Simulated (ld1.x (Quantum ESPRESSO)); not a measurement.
# A PAW potential for zinc, from input to tests

Task: generate the file, and judge it by its errors in other configurations, its logarithmic derivatives, its ghosts and its cutoff.

Program: ld1.x (Quantum ESPRESSO) 7.5. Reference atom: PBE, scalar-relativistic, spherical and spin-unpolarised. All values are calculated.

## 1. Starting point

Typed settings, in words:

* element: zinc (Zn, Z = 30)
* type: PAW
* frozen core: [Ar]
* valence charge: 12
* reference configuration: 3d10 4s2 4p0
* partial waves: 4s (bound): rcut 1.55, rcutus 2.15 bohr; 4s channel at 0.05 Ry: rcut 1.55, rcutus 2.15 bohr; 4p (bound, empty): rcut 2.25, rcutus 2.60 bohr; 4p channel at 1.25 Ry: rcut 2.25, rcutus 2.60 bohr; 3d (bound): rcut 0.85, rcutus 1.05 bohr; 3d channel at 1.85 Ry: rcut 0.85, rcutus 1.05 bohr
* local potential: all-electron potential smoothed inside 1.00 bohr (lloc = -1)
* core correction: Bessel-smoothed model core, default radius (core density twice the valence density)
* augmentation charge: BESSEL, radius 0.95 bohr

The outer shells as boxes (Hund's rule for the drawing; the calculation is spin-unpolarised):

```
[Ar] core
3d [↑↓][↑↓][↑↓][↑↓][↑↓]
4s [↑↓]
4p [  ][  ][  ]
```

The nodes and maxima of the atom's own shells, from an earlier all-electron run, set the scale for the radii.

All-electron outer shells of the reference configuration (PBE, scalar-relativistic, ld1.x):

```csv
shell,level (eV),outermost node (bohr),outermost maximum (bohr)
3s,-129.23,0.28,0.59
3p,-83.40,0.25,0.59
3d,-10.14,–,0.57
4s,-5.98,0.85,2.09
4p,-1.12,0.92,3.08
```

## 2. The generation run

Zn.in reads:

```
 &input
   title='Zn', zed=30., rel=1, dft='PBE', iswitch=3,
   config='[Ar] 3d10 4s2 4p0',
   nld=3, rlderiv=2.85, eminld=-3.0, emaxld=5.0, deld=0.02
 /
 &inputp
   pseudotype=3, lpaw=.true., tm=.true., lloc=-1, rcloc=1.00,
   nlcc=.true., new_core_ps=.true.,
   which_augfun='BESSEL', rmatch_augfun=0.95,
   file_pseudopw='Zn.UPF', file_wfcaegen='ae.wfc', file_wfcncgen='nc.wfc', file_beta='beta', file_chi='chi', file_wfcusgen='us.wfc'
 /
6
4S  1  0   2.00   0.00  1.55  2.15  0.0
4S  1  0   0.00   0.05  1.55  2.15  0.0
4P  2  1   0.00   0.00  2.25  2.60  0.0
4P  2  1   0.00   1.25  2.25  2.60  0.0
3D  3  2  10.00   0.00  0.85  1.05  0.0
3D  3  2   0.00   1.85  0.85  1.05  0.0
 &test
   configts(1)='3d10 4s2 4p0'
 /
```

Launch:

```sh
$ ld1.x < Zn.in > Zn.out
```

Output in Zn.out (without the banner and most projector matrices):

```text
     Program LD1 v.7.5
     --------------------------- All-electron run ----------------------------

     Zn
     scalar relativistic calculation

     atomic number is 30.00
     dft =PBE   lsd =0 sic =0 latt =0  beta=0.20 tr2=1.0E-14
     Exchange-correlation= PBE
                           (   1   4   3   4   0   0   0)
     mesh =1201 r(mesh) =  99.36527 a.u. xmin = -7.00 dx = 0.01250
     1 Ry =  13.60569312 eV, c = 137.03599908

     n l     nl                  e(Ry)          e(Ha)          e(eV)
     1 0     1S 1( 2.00)      -700.1289      -350.0645     -9525.7391
     2 0     2S 1( 2.00)       -85.1358       -42.5679     -1158.3320
     2 1     2P 1( 6.00)       -73.7947       -36.8974     -1004.0284
     3 0     3S 1( 2.00)        -9.4984        -4.7492      -129.2320
     3 1     3P 1( 6.00)        -6.1299        -3.0650       -83.4022
     3 2     3D 1(10.00)        -0.7453        -0.3726       -10.1401
     4 0     4S 1( 2.00)        -0.4394        -0.2197        -5.9784
     4 1     4P 1( 0.00)        -0.0820        -0.0410        -1.1157

     final scf error:  2.0E-15 reached in  27 iterations

     Etot =   -3592.040867 Ry,   -1796.020433 Ha,  -48872.205716 eV

     Ekin =    3649.231452 Ry,    1824.615726 Ha,   49650.323265 eV
     Encl =   -8655.752198 Ry,   -4327.876099 Ha, -117767.508157 eV
     Eh   =    1557.506062 Ry,     778.753031 Ha,   21190.949512 eV
     Exc  =    -143.026182 Ry,     -71.513091 Ha,   -1945.970336 eV

     normalization and overlap integrals

     s(1S/1S) =  1.000000  <r> =   0.0503  <r2> =    0.0034  r(max) =   0.0329
     s(2S/2S) =  1.000000  <r> =   0.2262  <r2> =    0.0604  r(max) =   0.1894
     s(2P/2P) =  1.000000  <r> =   0.1983  <r2> =    0.0482  r(max) =   0.1513
     s(3S/3S) =  1.000000  <r> =   0.6810  <r2> =    0.5360  r(max) =   0.5908
     s(3P/3P) =  1.000000  <r> =   0.7133  <r2> =    0.6015  r(max) =   0.5908
     s(3D/3D) =  1.000000  <r> =   0.9115  <r2> =    1.1324  r(max) =   0.5691
     s(4S/4S) =  1.000000  <r> =   2.6547  <r2> =    8.2934  r(max) =   2.0882
     s(4P/4P) =  1.000000  <r> =   4.3426  <r2> =   23.2889  r(max) =   3.0765

     ------------------------ End of All-electron run ------------------------

     --------------------- Generating PAW atomic setup --------------------

      Generating local potential from pseudized AE potential:
      Matching radius rcloc =   1.0000

      Local pseudo, rcloc= 0.999 Estimated cut-off energy=    25.01 Ry

      Computing core charge for nlcc:

       r > 0.33 : true rho core
      Core charge pseudized with two Bessel functions
      Integrated core pseudo-charge :  14.16
      Wfc-us  4S rcutus= 2.168  Estimated cut-off energy=     9.54 Ry
      Wfc-us  4S rcutus= 2.168  Estimated cut-off energy=    10.40 Ry
      Wfc-us  4P rcutus= 2.583  Estimated cut-off energy=    10.99 Ry
      Wfc-us  4P rcutus= 2.583  Estimated cut-off energy=    14.29 Ry
      Wfc-us  3D rcutus= 1.050  Estimated cut-off energy=   104.39 Ry
      Wfc-us  3D rcutus= 1.050  Estimated cut-off energy=   132.73 Ry

     Required augmentation: BESSEL   radius:    0.950000
     Suggested rho cutoff for augmentation: 109.99 Ry

     Estimated PAW energy = -243.755181 Ryd

     The PAW screened D coefficients
     1.47586     1.32340     0.00000     0.00000     0.00000     0.00000
     1.32340     1.18771     0.00000     0.00000     0.00000     0.00000
     0.00000     0.00000     0.17018     0.27393     0.00000     0.00000
     0.00000     0.00000     0.27393     0.45287     0.00000     0.00000
     0.00000     0.00000     0.00000     0.00000    -2.64328    -1.56311
     0.00000     0.00000     0.00000     0.00000    -1.56311    -0.89787

     The PAW descreened D coefficients (US)
    -1.68591    -1.49537     0.00000     0.00000     0.00000     0.00000
    -1.49537    -1.32689     0.00000     0.00000     0.00000     0.00000
     0.00000     0.00000    -0.51777    -0.77553     0.00000     0.00000
     0.00000     0.00000    -0.77553    -1.17780     0.00000     0.00000
     0.00000     0.00000     0.00000     0.00000     3.15144     2.49163
     0.00000     0.00000     0.00000     0.00000     2.49163     1.94047

     ------------------- End of pseudopotential generation -------------------

     [... the all-electron block is printed once more ...]


     Computing logarithmic derivative in   2.83650
     Computing logarithmic derivative in   2.83650
     Computing the partial wave expansion
     R is outside the sphere for l=    0 j= 0.00
     R is outside the sphere for l=    0 j= 0.00
     R is outside the sphere for l=    1 j= 0.00
     R is outside the sphere for l=    1 j= 0.00
     R is outside the sphere for l=    2 j= 0.00
     R is outside the sphere for l=    2 j= 0.00

     ---------------------- Testing the pseudopotential ----------------------

     Zn
     scalar relativistic calculation

     atomic number is 30.00   valence charge is 12.00
     dft = SLA  PW   PBX  PBC   lsd =0 sic =0 latt =0  beta=0.20 tr2=1.0E-14
     mesh =1201 r(mesh) =  99.36527 xmin = -7.00 dx = 0.01250

     n l     nl             e AE (Ry)        e PS (Ry)    De AE-PS (Ry)
     3 2     3D   1(10.00)       -0.74529       -0.74531        0.00002
     1 0     4S   1( 2.00)       -0.43941       -0.43941        0.00000
     2 1     4P   1( 0.00)       -0.08200       -0.08200        0.00000

     eps = 1.1E-17  iter =  6

     Etot =   -3592.040867 Ry,   -1796.020433 Ha,  -48872.205716 eV
     Etotps =  -243.755257 Ry,    -121.877629 Ha,   -3316.459231 eV

     Ekin =     226.464199 Ry,     113.232100 Ha,    3081.202396 eV
     Encl =    -450.136293 Ry,    -225.068146 Ha,   -6124.416262 eV
     Ehrt =     122.942984 Ry,      61.471492 Ha,    1672.724511 eV
     Ecxc =    -143.026148 Ry,     -71.513074 Ha,   -1945.969875 eV
     (Ecc =     -53.285869 Ry,     -26.642935 Ha,    -724.991183 eV)

     ---------------------- End of pseudopotential test ----------------------
```

It took 2.4 s on 1 thread of Neoverse-V2, shared host. This counts the later configuration tests of the new file too.

All-electron and pseudo partial waves u(r) = r·R(r), from the program's wave files:

```tsv
r (bohr)	4s AE	4s PS
0.130	0.1573	0.0621
0.260	0.0199	0.1238
0.390	-0.2097	0.1845
0.520	-0.2769	0.2438
0.650	-0.2090	0.3012
0.780	-0.0761	0.3561
0.910	0.0735	0.4081
1.040	0.2147	0.4566
1.170	0.3366	0.5011
1.300	0.4362	0.5410
1.430	0.5140	0.5758
1.560	0.5721	0.6051
1.690	0.6132	0.6284
1.820	0.6399	0.6455
1.950	0.6546	0.6559
2.080	0.6595	0.6596
2.210	0.6565	0.6565
2.340	0.6471	0.6471
2.470	0.6327	0.6327
2.600	0.6145	0.6145
2.730	0.5933	0.5933
2.860	0.5700	0.5700
2.990	0.5453	0.5453
3.120	0.5198	0.5198
3.250	0.4938	0.4938
3.380	0.4678	0.4678
```

(Continued in part 2 of 2.)
